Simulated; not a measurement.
# Co5Ru: what a guessed cell relaxes into, part 2 of 2

Aim: relax a trial structure of Co5Ru and see where it ends.

DFT PBE, scalar-relativistic, plane waves, PAW. Earlier steps stand in the parts before.

### Step 4. Relaxation on the finer mesh

The end of the coarse run is made exact in the group found at a tolerance of 0.06 Å and reduced to its primitive cell.

Input file input.yaml:

```yaml
crystal:
  lattice:
    - [2.5450658425, 0.0, 0.0]
    - [-1.2725329213, 2.2040916739, 0.0]
    - [0.0, 0.0, 12.322153785]
  atoms:
    - { symbol: Co, position: [0.3333333333, 0.6666666667, 0.8259503006], spin: 1.82 }
    - { symbol: Co, position: [0.6666666667, 0.3333333333, 0.6633938342], spin: 1.82 }
    - { symbol: Co, position: [0.0, 0.0, 0.5], spin: 1.82 }
    - { symbol: Co, position: [0.3333333333, 0.6666666667, 0.3366061658], spin: 1.82 }
    - { symbol: Co, position: [0.6666666667, 0.3333333333, 0.1740496994], spin: 1.82 }
    - { symbol: Ru, position: [0.0, 0.0, 0.0] }
basis:
  ecutwfc: 420
kpoints:
  mp_grid: { grid: [18, 18, 4] }
hamiltonian:
  xc: pbe
scf:
  occupations: { method: gaussian, width: 0.1 }
output:
  forces: true
  stress: true
  eigenvalues: true
  populations: true
magnetization:
  spin_polarized: true
relax:
  adjacent_minimum: "off"
  f_tol: 0.01
  max_steps: 80
  cell: { stress_tol: 0.05 }
```

On the command line:

```sh
> dft run input.yaml --threads 4 --pin off --max-ram 8192MiB --backend cpu --events-out ev --progress --plain --runs-dir out
```

The log of the run:

```text
Warning: RAYON_NUM_THREADS=4 ignored (pool sized by the plan → 4); use --threads N
Engine: dft, x86_64-unknown-linux-gnu
Pseudopotentials: kind: paw
Pseudopotential: Co, paw, valence charge 17, recommended cutoff 420 eV (normal), Co.paw
Pseudopotential: Ru, paw, valence charge 16, recommended cutoff 420 eV (normal), Ru.paw
Functional definition: PBE
  parameter kappa = 0.804
  parameter beta = 0.06672455060314922
  exchange = pbe_x(kappa = kappa, mu = beta*pi^2/3)
  correlation = pbe_c(beta = beta)
Crystal: 6 atoms, lattice volume = 69.122 Å³
Basis set: ecut = 420 eV, 1379 PW (Γ), exchange–correlation on 36×36×180 points (8 copies of the dense FFT grid, shifted against one another)
Bands: 67, of which v1, the nominal top of the filled ones, is band 51 counted from 1 (50 counted from 0)
Symmetry: 12 space group operations
Space group: P-3m1 (ITA 164), of the structure as read, at distance tolerance 4.1e-5 Å
Magnetic group: BNS 164.85 (UNI 1315), of the structure as read, at distance tolerance 4.1e-5 Å
k-points: 138 of 1296
Non-local potential: Co, projectors of the file, l = 0: 3, l = 1: 2, l = 2: 3, l = 3: 1
Non-local potential: Ru, projectors of the file, l = 0: 3, l = 1: 2, l = 2: 2, l = 3: 1
PAW form: soft (Blöchl's): semilocal exchange-correlation on the pseudo side does not see the compensation charge
PAW one-centre angular grid: Co, 590 points (default); XC on 64 Gauss nodes
PAW one-centre angular grid: Ru, 590 points (default); XC on 64 Gauss nodes
Initial density: superposition of atomic densities (chi_scale 0.1, normalization cell)
Starting moments: Σ|m| = 9.1 μB on 5 of 6 sites
Initial wavefunctions: pseudopotential atomic-orbital guess
Functional: x = pbe(κ = 0.804, μ = 0.2195149727645171), c = pbe(β = 0.06672455060314922)
SCF iter   1: F=—  HF=-31507.311504 eV  |F-HF|=—  |Δ(HF+E_count)|=         —  Δρ=7.69e-2 (↑5.15e-2 ↓7.69e-2)  dr2=2.19e1  dr2_m=3.18e-1  M=8.293 μB ∫|m|=8.787 μB  β_m=0.30  ethr=3.10e-3  ⟨swp⟩=5.5  Hψ=58539  notcnv=0  defer=263
Mixer restart at iter 1: flushing history
preconditioner: auto → Kerker (q_TF=auto, 2.906 Å⁻¹)  [metal: Δε(μ)=0.003 eV  Ē_g=8.226 eV  σ=0.100 eV  W_gap=0.02  n_scr=28 (ndim 8)  ℏωp=32.5 eV  f_vac=0.000  D(μ)=7.82/eV (n_scr^D=94)]
spin=Collinear: Kerker preconditioning applied to the charge; magnetization (m = ρ↑ − ρ↓) channel mixes plain (no charge-response kernel on spin).
SCF iter   2: F=—  HF=-31506.132552 eV  |F-HF|=—  |Δ(HF+E_count)|=    1.18e0  Δρ=3.87e-2 (↑2.93e-2 ↓3.87e-2)  dr2=8.33e0  dr2_m=2.48e-1  M=8.334 μB ∫|m|=8.893 μB  β_m=0.44  ethr=3.10e-3  ⟨swp⟩=2.5  Hψ=29660  notcnv=0  defer=1879
SCF iter   3: F=—  HF=-31508.221985 eV  |F-HF|=—  |Δ(HF+E_count)|=    2.09e0  Δρ=1.31e-2 (↑1.07e-2 ↓1.31e-2)  dr2=7.42e-2  dr2_m=5.52e-2  M=8.309 μB ∫|m|=8.997 μB  β_m=0.46  ethr=3.10e-3  ⟨swp⟩=2.1  Hψ=28181  notcnv=0  defer=1880
SCF iter   4: F=—  HF=-31508.483519 eV  |F-HF|=—  |Δ(HF+E_count)|=         —  Δρ=1.70e-2 (↑1.24e-2 ↓1.70e-2)  dr2=1.10e0  dr2_m=6.32e-2  M=7.913 μB ∫|m|=8.731 μB  β_m=0.46  ethr=7.34e-5  ⟨swp⟩=2.1  Hψ=36033  notcnv=0  defer=1784
SCF iter   5: F=—  HF=-31508.769486 eV  |F-HF|=—  |Δ(HF+E_count)|=   2.86e-1  Δρ=1.22e-2 (↑6.77e-3 ↓1.22e-2)  dr2=4.17e-1  dr2_m=3.44e-2  M=7.818 μB ∫|m|=8.707 μB  β_m=0.57  ethr=7.34e-5  ⟨swp⟩=2.0  Hψ=27962  notcnv=0  defer=1827
SCF iter   6: F=—  HF=-31508.762870 eV  |F-HF|=—  |Δ(HF+E_count)|=   6.62e-3  Δρ=9.70e-3 (↑7.29e-3 ↓9.70e-3)  dr2=4.22e-1  dr2_m=4.38e-3  M=7.890 μB ∫|m|=8.800 μB  β_m=0.57  ethr=7.34e-5  ⟨swp⟩=2.0  Hψ=37882  notcnv=0  defer=1853
SCF iter   7: F=—  HF=-31508.783433 eV  |F-HF|=—  |Δ(HF+E_count)|=   2.06e-2  Δρ=5.27e-3 (↑3.81e-3 ↓5.27e-3)  dr2=9.81e-2  dr2_m=9.03e-4  M=7.857 μB ∫|m|=8.773 μB  β_m=0.79  ethr=7.34e-5  ⟨swp⟩=2.2  Hψ=22555  notcnv=0  defer=1852
SCF iter   8: F=—  HF=-31508.790793 eV  |F-HF|=—  |Δ(HF+E_count)|=   7.36e-3  Δρ=2.93e-3 (↑1.97e-3 ↓2.93e-3)  dr2=2.56e-2  dr2_m=3.34e-4  M=7.848 μB ∫|m|=8.771 μB  β_m=0.62  ethr=7.34e-5  ⟨swp⟩=1.9  Hψ=20256  notcnv=0  defer=1852
SCF iter   9: F=—  HF=-31508.789905 eV  |F-HF|=—  |Δ(HF+E_count)|=   8.88e-4  Δρ=1.52e-3 (↑6.06e-4 ↓1.52e-3)  dr2=5.29e-3  dr2_m=2.50e-4  M=7.842 μB ∫|m|=8.770 μB  β_m=0.49  ethr=2.53e-5  ⟨swp⟩=1.0  Hψ=19242  notcnv=0  defer=1840
SCF iter  10: F=—  HF=-31508.790084 eV  |F-HF|=—  |Δ(HF+E_count)|=   1.78e-4  Δρ=2.58e-4 (↑1.74e-4 ↓2.58e-4)  dr2=1.88e-4  dr2_m=8.40e-6  M=7.832 μB ∫|m|=8.762 μB  β_m=0.74  ethr=5.24e-6  ⟨swp⟩=1.0  Hψ=18813  notcnv=0  defer=1834
SCF iter  11: F=—  HF=-31508.790088 eV  |F-HF|=—  |Δ(HF+E_count)|=   4.54e-6  Δρ=2.66e-4 (↑8.60e-5 ↓2.66e-4)  dr2=7.22e-5  dr2_m=6.42e-6  M=7.833 μB ∫|m|=8.764 μB  β_m=0.86  ethr=1.86e-7  ⟨swp⟩=1.7  Hψ=22412  notcnv=0  defer=1830
SCF iter  12: F=—  HF=-31508.790095 eV  |F-HF|=—  |Δ(HF+E_count)|=   6.81e-6  Δρ=1.88e-4 (↑1.44e-4 ↓1.88e-4)  dr2=8.83e-5  dr2_m=1.72e-6  M=7.832 μB ∫|m|=8.765 μB  β_m=0.86  ethr=7.15e-8  ⟨swp⟩=2.0  Hψ=26041  notcnv=0  defer=1828
SCF iter  13: F=—  HF=-31508.790092 eV  |F-HF|=—  |Δ(HF+E_count)|=   2.98e-6  Δρ=1.59e-4 (↑9.42e-5 ↓1.59e-4)  dr2=4.12e-5  dr2_m=1.81e-6  M=7.833 μB ∫|m|=8.766 μB  β_m=0.64  ethr=7.15e-8  ⟨swp⟩=2.0  Hψ=24158  notcnv=0  defer=1828
SCF iter  14: F=—  HF=-31508.790090 eV  |F-HF|=—  |Δ(HF+E_count)|=   2.02e-6  Δρ=6.03e-5 (↑1.71e-5 ↓6.03e-5)  dr2=5.54e-6  dr2_m=3.56e-7  M=7.833 μB ∫|m|=8.766 μB  β_m=0.69  ethr=4.08e-8  ⟨swp⟩=2.0  Hψ=23153  notcnv=0  defer=1828
SCF iter  15: F=—  HF=-31508.790090 eV  |F-HF|=—  |Δ(HF+E_count)|=   1.90e-7  Δρ=2.11e-5 (↑1.58e-5 ↓2.11e-5)  dr2=7.02e-7  dr2_m=3.55e-8  M=7.833 μB ∫|m|=8.766 μB  β_m=0.78  ethr=5.48e-9  ⟨swp⟩=1.8  Hψ=21162  notcnv=0  defer=1828
SCF iter  16: F=—  HF=-31508.790090 eV  |F-HF|=—  |Δ(HF+E_count)|=   2.17e-8  Δρ=8.30e-6 (↑2.46e-6 ↓8.30e-6)  dr2=3.46e-7  dr2_m=6.59e-9  M=7.833 μB ∫|m|=8.766 μB  β_m=0.76  ethr=6.95e-10  ⟨swp⟩=2.0  Hψ=25633  notcnv=0  defer=1828
SCF iter  17: F=—  HF=-31508.790090 eV  |F-HF|=—  |Δ(HF+E_count)|=   1.92e-9  Δρ=2.43e-6 (↑1.87e-6 ↓2.43e-6)  dr2=7.71e-9  dr2_m=1.65e-9  M=7.833 μB ∫|m|=8.766 μB  β_m=0.88  ethr=3.43e-10  ⟨swp⟩=1.0  Hψ=18492  notcnv=0  defer=1828
SCF iter  18: F=—  HF=-31508.790090 eV  |F-HF|=—  |Δ(HF+E_count)|=   4.25e-9  Δρ=7.78e-6 (↑2.97e-6 ↓7.78e-6)  dr2=2.17e-7  dr2_m=5.43e-9  M=7.833 μB ∫|m|=8.766 μB  β_m=0.88  ethr=7.63e-12  ⟨swp⟩=2.0  Hψ=24860  notcnv=0  defer=1828
SCF iter  19: F=-31508.790090 eV  HF=-31508.790090 eV  |F-HF|=4.32e-8  |Δ(HF+E_count)|=   1.60e-9  Δρ=5.52e-6 (↑1.75e-6 ↓5.52e-6)  dr2=4.53e-8  dr2_m=2.43e-9  M=7.833 μB ∫|m|=8.766 μB  ethr=7.63e-12  ⟨swp⟩=8.2  Hψ=69735  notcnv=0
SCF 1 converged in 19 iterations: F = -31508.790090 eV  dr2 = 4.53e-8
relax step   1: F+E_penalty+E_count = -31508.79009013 eV  Δ(F+E_penalty+E_count) = +0.000e0 eV  max|allowed force component| = 2.904e-2 eV/Å  Δτ_max = 0.0000 Å  P = +0.159 GPa  Ω = 69.122 Å³  (19 SCF iters, dr2 threshold 1.00e-7 eV, accepted)
[... 19 lines left out ...]
relax step   2: F+E_penalty+E_count = -31508.79117628 eV  Δ(F+E_penalty+E_count) = -1.086e-3 eV  max|allowed force component| = 2.299e-2 eV/Å  Δτ_max = 0.0006 Å  P = +0.007 GPa  Ω = 69.166 Å³  energy of the carried Pulay correction = -4.431e-5 eV  (11 SCF iters, dr2 threshold 6.00e-7 eV, accepted)
[... 15 lines left out ...]
relax step   3: F+E_penalty+E_count = -31508.79150865 eV  Δ(F+E_penalty+E_count) = -3.324e-4 eV  max|allowed force component| = 2.029e-3 eV/Å  Δτ_max = 0.0022 Å  P = +0.035 GPa  Ω = 69.153 Å³  energy of the carried Pulay correction = -3.058e-5 eV  (11 SCF iters, dr2 threshold 5.74e-7 eV, accepted)
[... 17 lines left out ...]
relax step   4: F+E_penalty+E_count = -31508.79152530 eV  Δ(F+E_penalty+E_count) = -1.665e-5 eV  max|allowed force component| = 2.001e-3 eV/Å  Δτ_max = 0.0000 Å  P = +0.037 GPa  Ω = 69.153 Å³  stress off target by 3.76e-2 GPa  SCF on the basis re-selected at this cell (its energy is not comparable with the rows above)  (13 SCF iters)
basis re-selected at this cell: Δ(F+E_penalty+E_count) = -1.665e-5 eV, ΔP = +0.002 GPa vs the last step (what re-selecting the basis moved, of the pressure what is left beyond the Pulay correction that the steps carried, after the strain that the cell walked since its last selection, with what the two solves' SCF thresholds leave and, on support functions, any second-order correction that the steps lacked; it is no measure of the basis error at this ecutwfc). This SCF's stress stands 3.76e-2 GPa from its target on what of the cell is left free (relax.cell.stress_tol is 5.00e-2 GPa) and its largest allowed force component is 2.00e-3 eV/Å (relax.f_tol is 1.00e-2 eV/Å): within both
SCF converged after 13 iterations
Magnetization: 7.8422 μB (54.4211 up, 46.5789 down)
Absolute magnetization: 8.7719 μB (∫|ρ↑−ρ↓|, with the PAW one-centre terms)
Spin contamination: 0.2756 ħ² per cell (⟨S²⟩ above its minimum at these occupations)
Per-site moments (μB) at R_I (Å): [(1.5068467454101782, 1.0219807027159251), (1.7567321676730507, 1.0219807027159251), (1.7459400146328308, 1.0266142155989904), (1.7567321676730507, 1.0219807027159251), (1.5068467454101784, 1.0219807027159251), (-0.07596098453305382, 1.051991922748331)]
Free energy (F): -31508.791525 eV
Harris-Foulkes:  -31508.791525 eV  (|F-HF|=3.64e-12)
Internal energy: -31508.747383 eV  (E = F + TS)
E sigma→0 (E₀):  -31508.769454 eV
Entropy (-TS):   -0.044143 eV (-7.357 meV/atom)
Fermi energy:    19.290825 eV
--- Per-component energies (eV) ---
  E_band       = -1295.888131
  E_kinetic    = 2779.810608
  E_local      = -15882.766121  (includes V_loc(G=0)·N_el)
  E_nonlocal   = 2614.554556
  E_hartree    = 6559.670236
  E_xc         = -984.667736
  E_vxc        = -1263.919097  (∫ρ·V_xc dr)
  E_paw        = -11035.880491  (= ΣΔE_a)
  E_vpaw       = -2662.908859  (= ΣTr[D̂ρ^β])
  E_aug_tail   = 0.000219  (compensation charges beyond the density's cutoff)
  E_ewald      = -15559.468653
  E_smearing   = -0.044143  (= −TS)
  E_closure    = -0.000000  (closes the sum)
  Σ components = -31508.791525   (vs F -31508.791525, Δ=0.00e0)
--- Forces (eV/Å), atoms counted from 1 ---
  atom   1  Co     0.00000000     0.00000000    -0.00149436
  atom   2  Co     0.00000000     0.00000000     0.00200139
  atom   3  Co     0.00000000     0.00000000     0.00000000
  atom   4  Co    -0.00000000    -0.00000000    -0.00200139
  atom   5  Co    -0.00000000    -0.00000000     0.00149436
  atom   6  Ru     0.00000000    -0.00000000     0.00000000
  max |Σ_I F_I| component: 4.63e-18 eV/Å
--- Stress (GPa, compression-positive) ---
        0.037574       0.000000      -0.000000
        0.000000       0.037574      -0.000000
       -0.000000      -0.000000       0.034880
  P = ⅓ Tr σ = 0.0367 GPa (0.367 kbar)
--- Band table (eV; the first three rows and the last of 276) ---
  k-point 0 ↑: bands = ["-76.9058", "-76.8952", "-76.8615", "-76.6889", "-76.6889", "-53.7926", "-40.2427", "-40.1632", "-40.0617", "-40.0617", "-40.0521", "-40.0521", "-40.0397", "-40.0216", "-40.0216", "-39.9181", "-39.9106", "-39.8442", "-39.8442", "-39.8442", "-39.8442", "-23.7393", "-23.0917", "-23.0917", "10.4703", "11.5053", "11.6643", "13.2154", "13.7946", "14.0720", "16.2062", "16.4182", "16.4182", "16.5238", "16.5417", "16.5417", "16.6202", "16.6202", "16.6745", "16.6745", "16.7112", "16.8181", "16.8181", "16.8473", "16.8473", "16.8711", "16.9703", "17.5552", "17.5552", "17.5618", "17.5618", "17.9190", "17.9190", "18.1452", "18.1452", "18.3890", "18.3890", "19.3581", "20.1241", "20.1241", "26.0809", "30.1390", "31.2949", "35.4266", "36.5269", "39.1354", "40.0706"]
[... 3 lines left out ...]
--- Relaxed structure (3 steps of the walk, 3 accepted, 1 SCFs on fresh bases) ---
  F+E_penalty+E_count = -31508.79152530 eV   max|allowed force component| = 2.001e-3 eV/Å   (the final SCF, on the basis selected at the relaxed cell)
  cell:  # Å, volume = 69.1526 Å³
    - [2.550283449086863, 2.8926700752292674e-11, -1.2999966167259063e-19]
    - [-1.2751417245684828, 2.2086102537457584, 1.299996616708949e-19]
    - [-6.294044721326142e-19, 3.6338684139589533e-19, 12.277253710650134]
  atoms:
    - { symbol: Co, position: [0.3333333333333333, 0.6666666666666666, 0.8257247835176111] }
    - { symbol: Co, position: [0.6666666666666665, 0.33333333333333337, 0.6634305055068073] }
    - { symbol: Co, position: [4.81482486096809e-35, 0.0, 0.5] }
    - { symbol: Co, position: [0.3333333333333333, 0.6666666666666666, 0.33656949449319284] }
    - { symbol: Co, position: [0.6666666666666665, 0.33333333333333337, 0.1742752164823889] }
    - { symbol: Ru, position: [1.1231640247769676e-34, 2.533406143308599e-35, -1.4664673500576436e-21] }
--- Löwdin populations: 6 sites ---
  site symbol       q [e]    m [muB]
     0     Co     16.7039     1.4888
     1     Co     16.7624     1.7538
     2     Co     16.7733     1.7407
     3     Co     16.7624     1.7538
     4     Co     16.7039     1.4888
     5     Ru     16.0845    -0.0876
  spilling = 0.011975 (of n_electrons = 101.000000)
```

It took 4.4 min on 4 threads of AMD EPYC (Zen 3), shared host; peak memory 1.2 GiB.

Step by step:

| step | energy from step 1 (eV/cell) | largest force component (eV/Å) | pressure (GPa) | volume (Å³) |
| --- | --- | --- | --- | --- |
| 1 | 0.0000 | 0.0290 | 0.16 | 69.12 |
| 2 | -0.0011 | 0.0230 | 0.01 | 69.17 |
| 3 | -0.0014 | 0.0020 | 0.03 | 69.15 |
| 4 | -0.0014 | 0.0020 | 0.04 | 69.15 |

Step 1 is the start. Step 4 repeats the geometry before it on a plane-wave basis chosen anew for that cell, so its energy need not be comparable with the rows above.

|  | before | after | change |
| --- | --- | --- | --- |
| a (Å) | 2.545 | 2.550 | +0.2 % |
| b (Å) | 2.545 | 2.550 | +0.2 % |
| c (Å) | 12.322 | 12.277 | -0.4 % |
| volume (Å³/atom) | 11.52 | 11.53 | 0.0 % |
| shortest distance (Å) | 2.484 | 2.478 | -0.3 % |
| space group (0.01 Å) | P-3m1 | P-3m1 | same |

Forces and stress were held to the start's 12 operations: a distortion of lower symmetry was not tested.

Site by site:

```csv
atom,moment in the atom's sphere (μB),Löwdin electrons
Co1,1.51,16.70
Co2,1.76,16.76
Co3,1.75,16.77
Co4,1.76,16.76
Co5,1.51,16.70
Ru6,-0.08,16.08
```

The Löwdin counts miss 1.21 of the 101 electrons, which the atomic orbitals do not span, so they are no charges.

### Step 5. A further run, with the input changed

Input file input.yaml:

```yaml
crystal:
  lattice:
    - [2.5502834491, 0.0, 0.0]
    - [-1.2751417246, 2.2086102537, 0.0]
    - [0.0, 0.0, 12.2772537107]
  atoms:
    - { symbol: Co, position: [0.3333333333, 0.6666666667, 0.8257247835], spin: 1.82 }
    - { symbol: Co, position: [0.6666666667, 0.3333333333, 0.6634305055], spin: 1.82 }
    - { symbol: Co, position: [0.0, 0.0, 0.5], spin: 1.82 }
    - { symbol: Co, position: [0.3333333333, 0.6666666667, 0.3365694945], spin: 1.82 }
    - { symbol: Co, position: [0.6666666667, 0.3333333333, 0.1742752165], spin: 1.82 }
    - { symbol: Ru, position: [0.0, 0.0, 0.0] }
basis:
  ecutwfc: "120 eV"
kpoints:
  mp_grid: { grid: [18, 18, 4] }
hamiltonian:
  xc: pbe
scf:
  occupations: { method: gaussian, width: 0.1 }
  max_iter: 100
output:
  forces: true
  eigenvalues: true
  stress: true
magnetization:
  spin_polarized: true
```

On the command line:

```sh
> dft run input.yaml --threads 4 --pin off --max-ram 8192MiB --backend cpu --events-out ev --progress --plain --runs-dir out
```

The log of the run, shortened:

```text
Warning: basis.ecutwfc = 120 eV is below the records' recommended 420 eV, and the density's cutoff is lower with it unless basis.ecutrho_ratio is high enough to keep the records' density cutoff: compare with a run at a higher cutoff
Warning: RAYON_NUM_THREADS=4 ignored (pool sized by the plan → 4); use --threads N
[...]
[... 4 set-up lines as earlier in the session ...]
[...]
Crystal: 6 atoms, lattice volume = 69.153 Å³
Basis set: ecut = 120 eV, 201 PW (Γ), exchange–correlation on 20×20×90 points (8 copies of the dense FFT grid, shifted against one another)
Bands: 67, of which v1, the nominal top of the filled ones, is band 51 counted from 1 (50 counted from 0)
[... 2 set-up lines as earlier in the session ...]
Magnetic group: BNS 164.85 (UNI 1315), of the structure as read, at distance tolerance 4.1e-5 Å
k-points: 138 of 1296
[...]
Starting moments: Σ|m| = 9.1 μB on 5 of 6 sites
[...]
WARN: the starting moments were not kept: the SCF closed with an absolute magnetisation of 1.0e-5 μB, where they sum to 9.1 μB in size (5 sites). That is at most 0.1 of that sum. Measured as dr2_m measures the in/out step, that magnetisation stands 1.1e-11 eV from none, at or under the [...]
SCF converged after 19 iterations
Magnetization: 0.0000 μB (50.5000 up, 50.5000 down)
Absolute magnetization: 0.0000 μB (∫|ρ↑−ρ↓|, with the PAW one-centre terms)
Spin contamination: 0.0000 ħ² per cell (⟨S²⟩ above its minimum at these occupations)
Per-site moments (μB) at R_I (Å): [(1.5890880431402253e-6, 1.021980702670614), (7.868794877488505e-7, 1.021980702670614), (7.185394900287815e-7, 1.0266142155699336), (7.86879487716136e-7, 1.0219807026706147), (1.589088043360568e-6, 1.0219807026706147), (2.751397955972782e-6, 1.0519919227366983)]
Free energy (F): -29969.521774 eV
[...]
E sigma→0 (E₀):  -29969.505980 eV
Entropy (-TS):   -0.031587 eV (-5.265 meV/atom)
Fermi energy:    20.789822 eV
[...]
--- Forces (eV/Å), atoms counted from 1 ---
  atom   1  Co     0.00000000     0.00000000   -14.72989386
  atom   2  Co    -0.00000000    -0.00000000     7.59566458
  atom   3  Co     0.00000000     0.00000000     0.00000000
  atom   4  Co     0.00000000     0.00000000    -7.59566458
  atom   5  Co    -0.00000000    -0.00000000    14.72989386
  atom   6  Ru    -0.00000000    -0.00000000     0.00000000
[...]
--- Stress (GPa, compression-positive) ---
      -85.493713       0.000000       0.000000
        0.000000     -85.493713       0.000000
        0.000000       0.000000    -190.993648
  P = ⅓ Tr σ = -120.6604 GPa (-1206.604 kbar)
--- Band table (eV; the first three rows and the last of 276) ---
[...]
```

Wall time 26 s (4 threads of AMD EPYC (Zen 3), shared host); peak memory 0.61 GiB.

### Step 6. A look at that input

The program finished normally, with warnings (cutoff below recommended, seeded moment not kept). It gives a pressure of -121 GPa and a largest force of 14.7 eV/Å, far from the sound run.

In the input, basis.ecutwfc is 120 eV. With so few plane waves the basis is incomplete by a wide margin. The potentials' recommended cutoff is 420 eV.

To undo it: set basis.ecutwfc to 420.

```csv
run,ending,energy change,pressure (GPa),gap (eV),abs. moment (μB),force (eV/Å),cycles,time
step 4,converged,0,0.0,0.00,8.77,0.00,-,4.4 min
altered,converged,+256.54 eV/atom,-120.7,0.00,0.00,14.73,19,26 s
```

Changing the cutoff moves the energy by +256.54 eV/atom, and the pressure goes from 0.0 to -120.7 GPa, the absolute moment goes from 8.77 to 0.00 μB and the largest force goes from 0.00 to 14.73 eV/Å. The lower cutoff gives the higher energy: the smaller basis describes the state less well. The log warns that the cutoff is under what these potentials recommend, so the shift is basis error.

### Step 7. Summary of results

What follows sums up all 2 parts. Changes of volume or cell count from the first structure of part 1.

| quantity | value |
| --- | --- |
| symmetry at the end (tolerance 0.05 Å) | space group P-3m1 (No. 164) |
| conventional cell | a = 2.550 Å, b = 2.550 Å, c = 12.277 Å, α = 90.00°, β = 90.00°, γ = 120.00° |
| volume | 11.53 Å³/atom |
| energy over the elements | +0.11 eV/atom |
| gap on the mesh | none (metal) |
| total moment | 7.84 μB/cell |

In words: The space group P-3m1 (No. 164) is kept, and the volume per atom grows by 5.3 % from the first guess. The formation energy is positive, so the separate elements lie lower. No finished test with a distortion of lower symmetry is shown, so the end may be a saddle point. Other magnetic orders were not searched.
